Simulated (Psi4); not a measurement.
# AlGeNH4O (SMILES [NH2][GeH]1[O][AlH]1) at B3LYP/6-31G(d) (spherical functions)

Aim: the vertical ionisation energy of AlGeNH4O at B3LYP/6-31G* (spherical functions), from 2 runs. 

The calculation is run with Psi4 1.11.

**1. The system as given**

The species is AlGeNH4O (8 atoms), meant as a singlet with charge 0. SMILES: `[NH2][GeH]1[O][AlH]1`. Geometry: relaxed at PBE0-D4/def2-TZVP. This is one conformer, not always the lowest.

Bond lengths: N1–Ge2 1.822 Å, Ge2–O3 1.896 Å, Ge2–Al4 2.331 Å, O3–Al4 1.699 Å, N1–H5 1.009 Å, N1–H6 1.008 Å, Ge2–H7 1.543 Å, Al4–H8 1.577 Å. Some angles: N1–Ge2–O3 114.7°, N1–Ge2–Al4 126.9°, O3–Ge2–Al4 46.0°, Ge2–O3–Al4 80.7°, Ge2–Al4–O3 53.4°, N1–Ge2–H7 103.9°, O3–Ge2–H7 108.8°, Al4–Ge2–H7 128.4°, Ge2–N1–H5 116.8°, Ge2–N1–H6 117.5°.

**2. The energy at B3LYP/6-31G(d) (spherical functions)**

calc.dat reads:

```
memory 2.2 GB

molecule {
  0 1
  N     -1.000700     1.330400     0.514400
  Ge     0.239100     0.000100     0.626900
  O      1.177500    -0.346000    -0.983500
  Al     0.431500    -1.856900    -0.769100
  H     -0.662600     2.276400     0.611900
  H     -1.682100     1.271200    -0.226100
  H      1.237900     0.511900     1.685400
  H      0.351700    -3.244100    -1.515600
  symmetry c1
}

set {
  basis 6-31G*
  reference rks
  puream true
  e_convergence 1e-09
  d_convergence 1e-08
  scf_type pk
  dft_radial_points 99
  dft_spherical_points 590
}

energy("b3lyp")
```

On the command line:

```bash
$ psi4 -n 1 calc.dat calc.out
```

calc.out:

```text
[...]
  Running in c1 symmetry.
[...]
  Nuclear repulsion =  340.293350251446270
[...]
  Multiplicity = 1
[...]
  Nalpha       = 32
  Nbeta        = 32
[...]
    Number of basis functions: 86
[...]
   @RKS iter   1: -2449.87796552662212   -1.94635e+00   3.28344e-02 ADIIS/DIIS
[...]
   @RKS iter  14: -2451.59378279104340   -2.72848e-12   2.34519e-09 DIIS
[...]
    Orbital Energies [Eh]
    ---------------------
    Doubly Occupied:
       1A   -398.729932     2A    -56.052346     3A    -49.805470
       4A    -44.329947     5A    -44.328852     6A    -44.328488
       7A    -19.107117     8A    -14.308884     9A     -6.237409
      10A     -4.409877    11A     -4.407135    12A     -4.406222
      13A     -4.150928    14A     -2.706731    15A     -2.702536
      16A     -2.700247    17A     -1.215233    18A     -1.213522
      19A     -1.211068    20A     -1.209313    21A     -1.208286
      22A     -0.912198    23A     -0.836365    24A     -0.523514
      25A     -0.484416    26A     -0.410143    27A     -0.382781
      28A     -0.353962    29A     -0.334683    30A     -0.293655
      31A     -0.257786    32A     -0.219151
[...]
  @RKS Final Energy: -2451.59378279104340
   => Energetics <=
    Nuclear Repulsion Energy =            340.2933502514462702
    One-Electron Energy =               -4090.8871869588601839
    Two-Electron Energy =                1391.4645363912677567
    DFT Exchange-Correlation Energy =     -92.4644824748970109
    Empirical Dispersion Energy =           0.0000000000000000
    VV10 Nonlocal Energy =                  0.0000000000000000
    Total Energy =                      -2451.5937827910433953
[...]
 Multipole Moments:
 ------------------------------------------------------------------------------------
     Multipole            Electronic (a.u.)      Nuclear  (a.u.)        Total (a.u.)
 ------------------------------------------------------------------------------------
 L = 1.  Multiply by 2.5417464519 to convert [e a0] to [Debye]
 Dipole X            :          1.2693132           -1.7206821           -0.4513689
 Dipole Y            :         -0.9938385            0.7239704           -0.2698681
 Dipole Z            :          3.7456281           -3.7933523           -0.0477242
 Magnitude           :                                                    0.5280533
[...]
```

Wall time 18 s (1 thread of Intel Xeon Platinum 8375C at 2.90GHz (Ice Lake), shared host); peak memory 1.2 GiB.

**3. The doublet cation: energy and forces at UB3LYP/6-31G(d) (spherical functions)**

algeh4no.inp reads:

```
memory 2200 mb

molecule system {
  1 2
  N
  Ge 1 r2
  O 2 r3 1 a3
  Al 3 r4 2 a4 1 d4
  H 1 r5 2 a5 3 d5
  H 1 r6 5 a6 2 d6
  H 2 r7 1 a7 6 d7
  H 4 r8 3 a8 2 d8

  r2 = 1.821938
  r3 = 1.895724
  a3 = 114.68919
  r4 = 1.698618
  a4 = 80.66373
  d4 = -118.38144
  r5 = 1.009323
  a5 = 116.77169
  d5 = -82.86284
  r6 = 1.008043
  a6 = 110.6364
  d6 = -138.03046
  r7 = 1.542713
  a7 = 103.92794
  d7 = 170.9387
  r8 = 1.577325
  a8 = 138.13807
  d8 = 178.90689
  symmetry c1
}

set globals {
  basis                6-31G*
  reference            uks
  puream               true
  e_convergence        1e-09
  d_convergence        1e-08
  scf_type             pk
  dft_radial_points    99
  dft_spherical_points 590
  maxiter              100
}

energy_value, wavefunction = gradient('b3lyp', return_wfn=True)
oeprop(wavefunction, 'MAYER_INDICES', 'MULLIKEN_CHARGES', 'DIPOLE')
```

On the command line:

```bash
$ psi4 algeh4no.inp algeh4no.out -n 1
```

algeh4no.out, shortened:

```text
[...]
  Running in c1 symmetry.
[...]
  Nuclear repulsion =  340.293310816257929
[...]
  Multiplicity = 2
[...]
  Nalpha       = 32
  Nbeta        = 31
[...]
    Number of basis functions: 86
[...]
   @UKS iter   1: -2449.81090128285996   -1.87929e+00   3.19571e-02 DIIS/ADIIS
[...]
   @UKS iter  17: -2451.29317176485029   -8.64020e-12   8.95327e-09 DIIS
[...]
   @S^2 Observed:                7.564017389E-01
[...]
  @UKS Final Energy: -2451.29317176485029
   => Energetics <=
    Nuclear Repulsion Energy =            340.2933108162579288
    One-Electron Energy =               -4075.9154812825022418
    Two-Electron Energy =                1376.5404330687872516
    DFT Exchange-Correlation Energy =     -92.2114343673928687
    Empirical Dispersion Energy =           0.0000000000000000
    VV10 Nonlocal Energy =                  0.0000000000000000
    Total Energy =                      -2451.2931717648498307
  UHF NO Occupations:
  HONO-2 :   30  A 1.9993893
  HONO-1 :   31  A 1.9979006
[...]
  -Total Gradient:
     Atom            X                  Y                   Z
    ------   -----------------  -----------------  -----------------
       1        0.012476277794     0.008728084431    -0.017642933442
       2       -0.052532986710    -0.013984651381     0.041663063406
       3        0.001838793822    -0.009112910983     0.006109312365
       4        0.038296350811     0.029976827483    -0.036973298317
       5       -0.008620645126    -0.009639022383     0.004118532313
       6        0.005408196422     0.003154863130     0.005586421458
       7        0.004537467982    -0.003122446434    -0.006006907194
       8       -0.001439386120    -0.006003672595     0.003150801265
[...]
 Multipole Moments:
 ------------------------------------------------------------------------------------
     Multipole            Electronic (a.u.)      Nuclear  (a.u.)        Total (a.u.)
[...]
```

Wall time 44 s (1 thread of Intel Xeon Platinum 8375C at 2.90GHz (Ice Lake), shared host); peak memory 1.2 GiB.

**4. Results**

At B3LYP/6-31G* (spherical functions):

| quantity | value |
| --- | --- |
| singlet AlGeNH4O: total energy | -2451.59378 Eh |
| singlet AlGeNH4O: dipole moment | 1.34 D |
| singlet AlGeNH4O: HOMO energy | -5.96 eV |
| singlet AlGeNH4O: LUMO energy | -1.36 eV |
| singlet AlGeNH4O: HOMO–LUMO gap | 4.60 eV |
| doublet cation: total energy | -2451.29317 Eh |
| doublet cation: HOMO energy (highest over α and β) | -12.43 eV |
| doublet cation: LUMO energy (lowest over α and β) | -10.40 eV |
| doublet cation: ⟨S²⟩ | 0.756 |
| doublet cation: largest force on an atom | 3.522 eV/Å |
| vertical ionisation energy (to the doublet cation) | 8.180 eV |

In words: The vertical ionisation energy comes to 8.18 eV (789 kJ/mol). −ε(HOMO) before ionisation, 5.96 eV, is 2.22 eV below this ionisation energy.
